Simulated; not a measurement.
**Si2SnSe2: from a guess to a relaxed structure**

Aim: relax a trial structure of Si2SnSe2 and see where it ends.

Computed with an electronic-structure code (DFT PBE, scalar-relativistic, plane waves, PAW, unless a step's input says otherwise).

1 further run of the same task is left out (it didn't finish).

## 1. The structure to begin with

It takes space group P6_3/mmc (No. 194, hexagonal). The conventional cell has a = 4.007 Å, b = 4.007 Å, c = 17.269 Å, α = 90.00°, β = 90.00°, γ = 120.00°. Si (site symmetry 3m) is surrounded by 3 Se at 2.57 Å and 1 Si at 2.71 Å. Sn (site symmetry -3m) is surrounded by 6 Se at 2.96 Å. Around Se (site symmetry 3m) lie 3 Si at 2.57 Å and 3 Sn at 2.96 Å.

Structure file:

```cif
data_structure
_symmetry_space_group_name_H-M 'P 1'
_symmetry_Int_Tables_number 1
_cell_length_a 4.0073
_cell_length_b 4.0073
_cell_length_c 17.2691
_cell_angle_alpha 90.000
_cell_angle_beta 90.000
_cell_angle_gamma 120.000
_cell_volume 240.16
loop_
_atom_site_label
_atom_site_type_symbol
_atom_site_fract_x
_atom_site_fract_y
_atom_site_fract_z
_atom_site_occupancy
Si1 Si 0.66667 0.33333 0.17155 1
Si2 Si 0.33333 0.66667 0.67155 1
Si3 Si 0.66667 0.33333 0.32845 1
Si4 Si 0.33333 0.66667 0.82845 1
Sn1 Sn 0.00000 0.00000 0.00000 1
Sn2 Sn 0.00000 0.00000 0.50000 1
Se1 Se 0.33333 0.66667 0.10706 1
Se2 Se 0.66667 0.33333 0.60706 1
Se3 Se 0.33333 0.66667 0.39294 1
Se4 Se 0.66667 0.33333 0.89294 1
```

A structure generator made this guess: species swapped into a database cell of EuIn2P2 (P6_3/mmc, No. 194), with Sn on the Eu sites, Si on the In sites and Se on the P sites. The dimensions are guesses.

## 2. A first look at the guess

Contents of input.yaml:

```yaml
crystal:
  lattice:
    - [4.00727998, 0.0, 0.0]
    - [-2.00363999, 3.47040626, 0.0]
    - [0.0, 0.0, 17.26911098]
  atoms:
    - { symbol: Si, position: [0.66666667, 0.33333333, 0.17155001] }
    - { symbol: Si, position: [0.33333333, 0.66666667, 0.67155001] }
    - { symbol: Si, position: [0.66666667, 0.33333333, 0.32844999] }
    - { symbol: Si, position: [0.33333333, 0.66666667, 0.82844999] }
    - { symbol: Sn, position: [0.0, 0.0, 0.0] }
    - { symbol: Sn, position: [0.0, 0.0, 0.5] }
    - { symbol: Se, position: [0.33333333, 0.66666667, 0.10706] }
    - { symbol: Se, position: [0.66666667, 0.33333333, 0.60706] }
    - { symbol: Se, position: [0.33333333, 0.66666667, 0.39294] }
    - { symbol: Se, position: [0.66666667, 0.33333333, 0.89294] }
basis:
  ecutwfc: 420
kpoints:
  mp_grid: { grid: [6, 6, 1] }
hamiltonian:
  xc: pbe
scf:
  occupations: { method: gaussian, width: 0.1 }
  lower_state_search: "off"
output:
  forces: true
  stress: true
  eigenvalues: true
```

Command:

```bash
dft run input.yaml --threads 1 --pin off --max-ram 2560MiB --backend cpu --events-out ev --progress --plain --runs-dir out
```

What it wrote, cut to the lines that bear on the results:

```text
[...]
SCF converged after 9 iterations
Free energy (F): -36464.055537 eV
[...]
E sigma→0 (E₀):  -36464.039408 eV
Entropy (-TS):   -0.032257 eV (-3.226 meV/atom)
Fermi energy:    8.726792 eV
[...]
--- Forces (eV/Å), atoms counted from 1 ---
  atom   1  Si     0.00000000    -0.00000000     1.65727327
  atom   2  Si     0.00000000     0.00000000     1.65727327
  atom   3  Si    -0.00000000    -0.00000000    -1.65727327
  atom   4  Si    -0.00000000     0.00000000    -1.65727327
  atom   5  Sn     0.00000000     0.00000000     0.00000000
  atom   6  Sn    -0.00000000    -0.00000000     0.00000000
  atom   7  Se     0.00000000     0.00000000    -0.12950465
  atom   8  Se    -0.00000000    -0.00000000    -0.12950465
[...]
--- Stress (GPa, compression-positive) ---
        4.668209       0.000000       0.000000
        0.000000       4.668209       0.000000
        0.000000       0.000000       3.598336
  P = ⅓ Tr σ = 4.3116 GPa (43.116 kbar)
--- Band table (eV; the first three rows and the last of 7) ---
[...]
```

Wall time 4.9 s (1 thread of Intel Xeon Platinum 8488C (Sapphire Rapids), shared host); peak memory 0.57 GiB.

From the probe: pressure 4.3 GPa, largest force 1.66 eV/Å, gap on this mesh none (metal). A cheap, loose relaxation comes first.

[end of part 1 of 4]
